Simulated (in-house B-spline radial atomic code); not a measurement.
# Fl³⁺: a fraction of an electron removed from 6d

Aim: the energy of Fl³⁺ as a fraction of an electron is removed from 6d, to see how far it bends away from a straight line.

The numbers are computed with in-house B-spline radial atomic code version 1 (non-relativistic BHandHLYP, spin-polarised, spherical fractional occupations, point nucleus, basis-set limit), except any that are marked as measured or tabulated.

## Step 1: The atom as given

```
element       : flerovium (Z = 114)
charge        : +3
electrons     : 111
configuration : [Rn] 5f14 6d10 7s1
Hamiltonian   : non-relativistic
nucleus       : point
```

The outer shells:

[Rn] 5f14 6d10 7s1
```
[Rn] core
5f [↑↓][↑↓][↑↓][↑↓][↑↓][↑↓][↑↓]
6d [↑↓][↑↓][↑↓][↑↓][↑↓]
7s [↑ ]
```

Where spins are not typed, each open shell is filled with up spins first.

## Step 2: The start, at fraction 0

Settings of the run:

```ini
Z = 114
electrons = 111.0
configuration = [Rn] 5f14 6d10 7s1
hamiltonian = nr
method = bhandhlyp
spin_polarised = True
```

The program writes no log. Results of the run, from its result record (rounded, main fields):

```text
status: converged
scf [iteration, energy, orbital gradient]:
  - [1, -42676.9318779, 1.65]
  - [2, -42683.7906196, 0.633]
  - [3, -42696.1415594, 0.0808]
  - [4, -42696.3481497, 0.0259]
  - [5, -42696.3585053, 0.00754]
  - [6, -42696.3597346, 0.0022]
  - [7, -42696.359862, 0.000405]
  - [8, -42696.3598641, 0.000106]
  - [9, -42696.3598642, 1.02e-05]
  - [10, -42696.3598642, 4.5e-07]
energy [hartree]: {"total": -42696.3598642, "kinetic": 42690.7969188, "nuclear": -101037.242115, "coulomb": 16267.8695341, "exact_exchange": -305.758462246, "xc": -312.025740208}
orbitals [hartree, bohr; first row names the columns]:
  - ["name", "occ", "eps", "<r>", "<r^2>", "<1/r>", "r_max", "density_at_nucleus", "spin_orbit_zeta"]
  - ["1s up", 1.0, -5779.1092, 0.013245, 0.00023428, 113.43, 0.0088018, 466960.0, "-"]
  - ["1s down", 1.0, -5779.1082, 0.013245, 0.00023428, 113.43, 0.0088018, 466960.0, "-"]
  - ["2s up", 1.0, -1052.2506, 0.055002, 0.003541, 27.149, 0.047338, 53447.0, "-"]
  - ["2s down", 1.0, -1052.2498, 0.055002, 0.003541, 27.149, 0.047338, 53447.0, "-"]
  - ["2p up", 3.0, -1024.7238, 0.046286, 0.0025875, 27.193, 0.036556, "-", 163.38]
  - ["2p down", 3.0, -1024.7235, 0.046286, 0.0025875, 27.193, 0.036556, "-", 163.38]
  - ["3s up", 1.0, -287.88331, 0.13472, 0.020657, 10.9, 0.12626, 12878.0, "-"]
  - ["3s down", 1.0, -287.88215, 0.13472, 0.020657, 10.9, 0.12626, 12877.0, "-"]
  - ["3p up", 3.0, -273.78843, 0.12717, 0.018669, 10.872, 0.11783, "-", 38.627]
  - ["3p down", 3.0, -273.78786, 0.12717, 0.018669, 10.872, 0.11783, "-", 38.627]
  - ["3d up", 5.0, -247.58732, 0.10934, 0.01387, 10.842, 0.091075, "-", 6.6857]
  - ["3d down", 5.0, -247.58703, 0.10934, 0.01387, 10.842, 0.091075, "-", 6.6857]
  - ["4s up", 1.0, -83.844049, 0.27688, 0.086121, 5.1562, 0.26784, 3787.9, "-"]
  - ["4s down", 1.0, -83.842179, 0.27689, 0.086124, 5.1561, 0.26784, 3787.7, "-"]
  - ["4p up", 3.0, -76.822414, 0.27369, 0.084731, 5.09, 0.26326, "-", 11.068]
  - ["4p down", 3.0, -76.821492, 0.27369, 0.084731, 5.09, 0.26326, "-", 11.068]
  - ["4d up", 5.0, -63.664702, 0.26455, 0.08012, 4.9672, 0.24919, "-", 1.7992]
  - ["4d down", 5.0, -63.664151, 0.26455, 0.080119, 4.9672, 0.24919, "-", 1.7992]
  - ["5s up", 1.0, -22.281492, 0.53842, 0.32312, 2.5546, 0.52167, 1117.5, "-"]
  - ["5s down", 1.0, -22.278002, 0.53847, 0.32317, 2.5542, 0.52171, 1117.1, "-"]
  - ["5p up", 3.0, -19.13559, 0.55019, 0.33872, 2.4739, 0.52897, "-", 3.131]
  - ["5p down", 3.0, -19.133906, 0.55018, 0.3387, 2.4739, 0.52898, "-", 3.1311]
  - ["4f up", 7.0, -45.113962, 0.2428, 0.067602, 4.7917, 0.20359, "-", 0.43316]
  - ["4f down", 7.0, -45.113551, 0.24279, 0.067602, 4.7917, 0.20359, "-", 0.43316]
  - ["5d up", 5.0, -13.396999, 0.57745, 0.37642, 2.3042, 0.5437, "-", 0.45791]
  - ["5d down", 5.0, -13.395765, 0.57742, 0.37638, 2.3043, 0.5437, "-", 0.45796]
  - ["6s up", 1.0, -4.8364691, 1.1144, 1.3792, 1.1703, 1.0412, 250.34, "-"]
  - ["6s down", 1.0, -4.8275028, 1.1156, 1.382, 1.1686, 1.0421, 249.36, "-"]
  - ["6p up", 3.0, -3.7201007, 1.1987, 1.6031, 1.081, 1.1, "-", 0.62768]
  - ["6p down", 3.0, -3.7156449, 1.197, 1.5976, 1.0821, 1.1, "-", 0.6288]
  - ["5f up", 7.0, -5.9190929, 0.64594, 0.48078, 1.9889, 0.57229, "-", 0.084556]
  - ["5f down", 7.0, -5.9178195, 0.64591, 0.48073, 1.989, 0.57228, "-", 0.084567]
  - ["6d up", 5.0, -1.9036669, 1.4629, 2.4227, 0.87552, 1.2712, "-", 0.065584]
  - ["6d down", 5.0, -1.8962689, 1.4571, 2.4021, 0.87887, 1.2695, "-", 0.066166]
  - ["7s up", 1.0, -1.1737809, 2.601, 7.4897, 0.4775, 2.3735, 38.393, "-"]
sum_r [bohr^k]: {"-1": 886.2916, "1": 56.59333, "2": 59.89365}
density_at_nucleus [bohr^-3]: 1076921.0
spin_density_at_nucleus [bohr^-3]: 40.35857
mass_velocity [hartree]: -14785.52
darwin [hartree]: 10269.26
```

Run time: 0.27 s. Hardware: 1 thread, shared host.

## Step 3: 0.1 electron removed from 6d

Settings of the run:

```ini
Z = 114
electrons = 110.9
configuration = [Rn] 5f14 6d9.9 7s1
hamiltonian = nr
method = bhandhlyp
spin_polarised = True
```

Main fields:

```text
status: converged
iterations: 10
energy [hartree]: {"total": -42696.1680861, "kinetic": 42690.6077806, "nuclear": -101030.704653, "coulomb": 16261.6339386, "exact_exchange": -305.713043334, "xc": -311.992108882}
orbitals [hartree, bohr; first row names the columns]:
  - ["name", "occ", "eps", "<r>"]
  - ["1s up", 1.0, -5779.1667, 0.013245]
  - ["1s down", 1.0, -5779.1657, 0.013245]
  - ["2s up", 1.0, -1052.3084, 0.055002]
  - ["2s down", 1.0, -1052.3072, 0.055002]
  - ["2p up", 3.0, -1024.7817, 0.046286]
  - ["2p down", 3.0, -1024.781, 0.046286]
  - ["3s up", 1.0, -287.94076, 0.13472]
  - ["3s down", 1.0, -287.9394, 0.13472]
  - ["3p up", 3.0, -273.84588, 0.12717]
  - ["3p down", 3.0, -273.84514, 0.12717]
  - ["3d up", 5.0, -247.64487, 0.10934]
  - ["3d down", 5.0, -247.6443, 0.10934]
  - ["4s up", 1.0, -83.901309, 0.27688]
  - ["4s down", 1.0, -83.89918, 0.27689]
  - ["4p up", 3.0, -76.879672, 0.27369]
  - ["4p down", 3.0, -76.87848, 0.27369]
  - ["4d up", 5.0, -63.722004, 0.26455]
  - ["4d down", 5.0, -63.72105, 0.26455]
  - ["5s up", 1.0, -22.338536, 0.53842]
  - ["5s down", 1.0, -22.3344, 0.53847]
  - ["5p up", 3.0, -19.192588, 0.55019]
  - ["5p down", 3.0, -19.19025, 0.55017]
  - ["4f up", 7.0, -45.171228, 0.24279]
  - ["4f down", 7.0, -45.17057, 0.24279]
  - ["5d up", 5.0, -13.453964, 0.57744]
  - ["5d down", 5.0, -13.451921, 0.57742]
  - ["6s up", 1.0, -4.8924516, 1.1139]
  - ["6s down", 1.0, -4.879004, 1.1149]
  - ["6p up", 3.0, -3.7752855, 1.1978]
  - ["6p down", 3.0, -3.7654538, 1.196]
  - ["5f up", 7.0, -5.9758897, 0.64592]
  - ["5f down", 7.0, -5.9738764, 0.64582]
  - ["6d up", 5.0, -1.9557308, 1.4591]
  - ["6d down", 4.9, -1.939329, 1.4544]
  - ["7s up", 1.0, -1.2116274, 2.5843]
sum_r [bohr^k]: {"-1": 886.2343, "1": 56.39119, "2": 59.41668}
energy_minus_base [hartree]: 0.191778153
```

Wall time 0.19 s (1 thread, shared host).

energy_minus_base is the energy less that of the reference run.

## Step 4: 0.19 electron removed from 6d

Settings of the run:

```ini
Z = 114
electrons = 110.81
configuration = [Rn] 5f14 6d9.81 7s1
hamiltonian = nr
method = bhandhlyp
spin_polarised = True
```

Main fields:

```text
status: converged
iterations: 10
energy [hartree]: {"total": -42695.9917958, "kinetic": 42690.4338977, "nuclear": -101024.789381, "coulomb": 16255.9979513, "exact_exchange": -305.672552949, "xc": -311.961711052}
orbitals [hartree, bohr; first row names the columns]:
  - ["name", "occ", "eps", "<r>"]
  - ["1s up", 1.0, -5779.2188, 0.013245]
  - ["1s down", 1.0, -5779.2177, 0.013245]
  - ["2s up", 1.0, -1052.3608, 0.055002]
  - ["2s down", 1.0, -1052.3592, 0.055002]
  - ["2p up", 3.0, -1024.834, 0.046286]
  - ["2p down", 3.0, -1024.833, 0.046286]
  - ["3s up", 1.0, -287.99273, 0.13472]
  - ["3s down", 1.0, -287.99119, 0.13472]
  - ["3p up", 3.0, -273.89785, 0.12717]
  - ["3p down", 3.0, -273.89696, 0.12717]
  - ["3d up", 5.0, -247.69693, 0.10934]
  - ["3d down", 5.0, -247.69612, 0.10934]
  - ["4s up", 1.0, -83.953109, 0.27688]
  - ["4s down", 1.0, -83.950746, 0.27688]
  - ["4p up", 3.0, -76.93147, 0.27369]
  - ["4p down", 3.0, -76.930034, 0.27369]
  - ["4d up", 5.0, -63.773842, 0.26455]
  - ["4d down", 5.0, -63.772524, 0.26455]
  - ["5s up", 1.0, -22.390133, 0.53841]
  - ["5s down", 1.0, -22.385412, 0.53846]
  - ["5p up", 3.0, -19.244144, 0.55018]
  - ["5p down", 3.0, -19.241213, 0.55017]
  - ["4f up", 7.0, -45.223035, 0.24279]
  - ["4f down", 7.0, -45.222153, 0.24279]
  - ["5d up", 5.0, -13.505489, 0.57743]
  - ["5d down", 5.0, -13.502713, 0.57741]
  - ["6s up", 1.0, -4.943052, 1.1134]
  - ["6s down", 1.0, -4.9255572, 1.1143]
  - ["6p up", 3.0, -3.8251611, 1.197]
  - ["6p down", 3.0, -3.8104753, 1.1951]
  - ["5f up", 7.0, -6.0272592, 0.64589]
  - ["5f down", 7.0, -6.0245762, 0.64575]
  - ["6d up", 5.0, -2.0027953, 1.4558]
  - ["6d down", 4.81, -1.9782592, 1.4519]
  - ["7s up", 1.0, -1.2458904, 2.5697]
sum_r [bohr^k]: {"-1": 886.1824, "1": 56.21044, "2": 58.99375}
energy_minus_base [hartree]: 0.368068373
```

Wall time 0.19 s (1 thread, shared host).

## Step 5: 0.36 electron removed from 6d

Settings of the run:

```ini
Z = 114
electrons = 110.64
configuration = [Rn] 5f14 6d9.64 7s1
hamiltonian = nr
method = bhandhlyp
spin_polarised = True
```

Main fields:

```text
status: converged
iterations: 10
energy [hartree]: {"total": -42695.6492116, "kinetic": 42690.0959369, "nuclear": -101013.535583, "coulomb": 16245.2914924, "exact_exchange": -305.597089895, "xc": -311.903968067}
orbitals [hartree, bohr; first row names the columns]:
  - ["name", "occ", "eps", "<r>"]
  - ["1s up", 1.0, -5779.3179, 0.013245]
  - ["1s down", 1.0, -5779.3168, 0.013245]
  - ["2s up", 1.0, -1052.4603, 0.055002]
  - ["2s down", 1.0, -1052.4581, 0.055002]
  - ["2p up", 3.0, -1024.9336, 0.046286]
  - ["2p down", 3.0, -1024.9319, 0.046286]
  - ["3s up", 1.0, -288.0916, 0.13472]
  - ["3s down", 1.0, -288.08971, 0.13472]
  - ["3p up", 3.0, -273.99672, 0.12717]
  - ["3p down", 3.0, -273.99553, 0.12717]
  - ["3d up", 5.0, -247.79597, 0.10934]
  - ["3d down", 5.0, -247.7947, 0.10934]
  - ["4s up", 1.0, -84.051633, 0.27688]
  - ["4s down", 1.0, -84.048824, 0.27688]
  - ["4p up", 3.0, -77.029991, 0.27369]
  - ["4p down", 3.0, -77.02809, 0.27369]
  - ["4d up", 5.0, -63.872439, 0.26454]
  - ["4d down", 5.0, -63.870428, 0.26455]
  - ["5s up", 1.0, -22.488249, 0.5384]
  - ["5s down", 1.0, -22.482417, 0.53846]
  - ["5p up", 3.0, -19.342182, 0.55017]
  - ["5p down", 3.0, -19.338121, 0.55016]
  - ["4f up", 7.0, -45.321574, 0.24279]
  - ["4f down", 7.0, -45.320265, 0.24279]
  - ["5d up", 5.0, -13.603463, 0.57742]
  - ["5d down", 5.0, -13.599293, 0.5774]
  - ["6s up", 1.0, -5.0391795, 1.1125]
  - ["6s down", 1.0, -5.014003, 1.1133]
  - ["6p up", 3.0, -3.9199021, 1.1954]
  - ["6p down", 3.0, -3.8960063, 1.1934]
  - ["5f up", 7.0, -6.1249325, 0.64585]
  - ["5f down", 7.0, -6.120975, 0.64559]
  - ["6d up", 5.0, -2.0922202, 1.4496]
  - ["6d down", 4.64, -2.0522401, 1.4474]
  - ["7s up", 1.0, -1.3111197, 2.543]
sum_r [bohr^k]: {"-1": 886.0836, "1": 55.87194, "2": 58.21043}
energy_minus_base [hartree]: 0.710652612
```

Run time: 0.19 s. Hardware: 1 thread, shared host.

## Step 6: 0.41 electron removed from 6d

Settings of the run:

```ini
Z = 114
electrons = 110.59
configuration = [Rn] 5f14 6d9.59 7s1
hamiltonian = nr
method = bhandhlyp
spin_polarised = True
```

Main fields:

```text
status: converged
iterations: 10
energy [hartree]: {"total": -42695.5460531, "kinetic": 42689.9941572, "nuclear": -101010.205826, "coulomb": 16242.1276748, "exact_exchange": -305.57515253, "xc": -311.886906133}
orbitals [hartree, bohr; first row names the columns]:
  - ["name", "occ", "eps", "<r>"]
  - ["1s up", 1.0, -5779.3472, 0.013245]
  - ["1s down", 1.0, -5779.3461, 0.013245]
  - ["2s up", 1.0, -1052.4898, 0.055002]
  - ["2s down", 1.0, -1052.4873, 0.055002]
  - ["2p up", 3.0, -1024.963, 0.046286]
  - ["2p down", 3.0, -1024.9612, 0.046286]
  - ["3s up", 1.0, -288.12085, 0.13472]
  - ["3s down", 1.0, -288.11885, 0.13472]
  - ["3p up", 3.0, -274.02597, 0.12717]
  - ["3p down", 3.0, -274.02469, 0.12717]
  - ["3d up", 5.0, -247.82527, 0.10934]
  - ["3d down", 5.0, -247.82386, 0.10934]
  - ["4s up", 1.0, -84.080777, 0.27688]
  - ["4s down", 1.0, -84.077836, 0.27688]
  - ["4p up", 3.0, -77.059135, 0.27369]
  - ["4p down", 3.0, -77.057096, 0.27369]
  - ["4d up", 5.0, -63.901606, 0.26454]
  - ["4d down", 5.0, -63.899388, 0.26455]
  - ["5s up", 1.0, -22.517268, 0.5384]
  - ["5s down", 1.0, -22.511107, 0.53846]
  - ["5p up", 3.0, -19.371178, 0.55017]
  - ["5p down", 3.0, -19.366783, 0.55016]
  - ["4f up", 7.0, -45.350724, 0.24279]
  - ["4f down", 7.0, -45.349288, 0.24279]
  - ["5d up", 5.0, -13.632439, 0.57741]
  - ["5d down", 5.0, -13.627856, 0.5774]
  - ["6s up", 1.0, -5.0675869, 1.1123]
  - ["6s down", 1.0, -5.0401418, 1.1129]
  - ["6p up", 3.0, -3.9478974, 1.195]
  - ["6p down", 3.0, -3.9212824, 1.1929]
  - ["5f up", 7.0, -6.1538177, 0.64583]
  - ["5f down", 7.0, -6.1494828, 0.64555]
  - ["6d up", 5.0, -2.1186505, 1.4478]
  - ["6d down", 4.59, -2.0741084, 1.4461]
  - ["7s up", 1.0, -1.3304297, 2.5354]
sum_r [bohr^k]: {"-1": 886.0544, "1": 55.77309, "2": 57.98375}
energy_minus_base [hartree]: 0.813811116
```

It took 0.19 s on 1 thread, shared host.

## Step 7: 0.5 electron removed from 6d

Settings of the run:

```ini
Z = 114
electrons = 110.5
configuration = [Rn] 5f14 6d9.5 7s1
hamiltonian = nr
method = bhandhlyp
spin_polarised = True
```

Main fields:

```text
status: converged
iterations: 10
energy [hartree]: {"total": -42695.3576076, "kinetic": 42689.8082152, "nuclear": -101004.189807, "coulomb": 16236.4160563, "exact_exchange": -305.535965036, "xc": -311.856106894}
orbitals [hartree, bohr; first row names the columns]:
  - ["name", "occ", "eps", "<r>"]
  - ["1s up", 1.0, -5779.4001, 0.013245]
  - ["1s down", 1.0, -5779.399, 0.013245]
  - ["2s up", 1.0, -1052.543, 0.055002]
  - ["2s down", 1.0, -1052.5402, 0.055002]
  - ["2p up", 3.0, -1025.0163, 0.046286]
  - ["2p down", 3.0, -1025.014, 0.046286]
  - ["3s up", 1.0, -288.17369, 0.13472]
  - ["3s down", 1.0, -288.1715, 0.13472]
  - ["3p up", 3.0, -274.07881, 0.12717]
  - ["3p down", 3.0, -274.07737, 0.12717]
  - ["3d up", 5.0, -247.87821, 0.10934]
  - ["3d down", 5.0, -247.87654, 0.10934]
  - ["4s up", 1.0, -84.133426, 0.27688]
  - ["4s down", 1.0, -84.130247, 0.27688]
  - ["4p up", 3.0, -77.111783, 0.27369]
  - ["4p down", 3.0, -77.109495, 0.27369]
  - ["4d up", 5.0, -63.954295, 0.26454]
  - ["4d down", 5.0, -63.951706, 0.26455]
  - ["5s up", 1.0, -22.569684, 0.53839]
  - ["5s down", 1.0, -22.562928, 0.53845]
  - ["5p up", 3.0, -19.423552, 0.55016]
  - ["5p down", 3.0, -19.418552, 0.55015]
  - ["4f up", 7.0, -45.403384, 0.24279]
  - ["4f down", 7.0, -45.401719, 0.24279]
  - ["5d up", 5.0, -13.684777, 0.57741]
  - ["5d down", 5.0, -13.679447, 0.57739]
  - ["6s up", 1.0, -5.1188721, 1.1118]
  - ["6s down", 1.0, -5.0873328, 1.1124]
  - ["6p up", 3.0, -3.9984359, 1.1942]
  - ["6p down", 3.0, -3.9669146, 1.192]
  - ["5f up", 7.0, -6.2059894, 0.64581]
  - ["5f down", 7.0, -6.2009726, 0.64546]
  - ["6d up", 5.0, -2.1663705, 1.4446]
  - ["6d down", 4.5, -2.1135945, 1.4438]
  - ["7s up", 1.0, -1.3653284, 2.522]
sum_r [bohr^k]: {"-1": 886.0017, "1": 55.59593, "2": 57.57981}
energy_minus_base [hartree]: 1.00225656
```

Wall time 0.19 s (1 thread, shared host).

## Step 8: 0.54 electron removed from 6d

Settings of the run:

```ini
Z = 114
electrons = 110.46000000000001
configuration = [Rn] 5f14 6d9.46 7s1
hamiltonian = nr
method = bhandhlyp
spin_polarised = True
```

Main fields:

```text
status: converged
iterations: 10
energy [hartree]: {"total": -42695.272712, "kinetic": 42689.724441, "nuclear": -101001.506808, "coulomb": 16233.8707111, "exact_exchange": -305.518673179, "xc": -311.842382687}
orbitals [hartree, bohr; first row names the columns]:
  - ["name", "occ", "eps", "<r>"]
  - ["1s up", 1.0, -5779.4238, 0.013245]
  - ["1s down", 1.0, -5779.4226, 0.013245]
  - ["2s up", 1.0, -1052.5667, 0.055002]
  - ["2s down", 1.0, -1052.5638, 0.055002]
  - ["2p up", 3.0, -1025.04, 0.046286]
  - ["2p down", 3.0, -1025.0376, 0.046286]
  - ["3s up", 1.0, -288.19725, 0.13472]
  - ["3s down", 1.0, -288.19498, 0.13472]
  - ["3p up", 3.0, -274.10238, 0.12717]
  - ["3p down", 3.0, -274.10086, 0.12717]
  - ["3d up", 5.0, -247.90181, 0.10934]
  - ["3d down", 5.0, -247.90004, 0.10934]
  - ["4s up", 1.0, -84.156904, 0.27688]
  - ["4s down", 1.0, -84.153618, 0.27688]
  - ["4p up", 3.0, -77.13526, 0.27369]
  - ["4p down", 3.0, -77.13286, 0.27369]
  - ["4d up", 5.0, -63.97779, 0.26454]
  - ["4d down", 5.0, -63.975035, 0.26455]
  - ["5s up", 1.0, -22.593055, 0.53839]
  - ["5s down", 1.0, -22.586034, 0.53845]
  - ["5p up", 3.0, -19.446904, 0.55016]
  - ["5p down", 3.0, -19.441634, 0.55015]
  - ["4f up", 7.0, -45.426866, 0.24279]
  - ["4f down", 7.0, -45.425099, 0.24279]
  - ["5d up", 5.0, -13.708113, 0.5774]
  - ["5d down", 5.0, -13.702449, 0.57739]
  - ["6s up", 1.0, -5.1417277, 1.1116]
  - ["6s down", 1.0, -5.1083643, 1.1121]
  - ["6p up", 3.0, -4.0209577, 1.1938]
  - ["6p down", 3.0, -3.9872509, 1.1916]
  - ["5f up", 7.0, -6.22925, 0.6458]
  - ["5f down", 7.0, -6.2239289, 0.64543]
  - ["6d up", 5.0, -2.187639, 1.4432]
  - ["6d down", 4.46, -2.1311943, 1.4427]
  - ["7s up", 1.0, -1.3808966, 2.5161]
sum_r [bohr^k]: {"-1": 885.9781, "1": 55.51752, "2": 57.40193}
energy_minus_base [hartree]: 1.08715223
```

Wall time 0.19 s (1 thread, shared host).

(Part 1 of 2 ends here.)
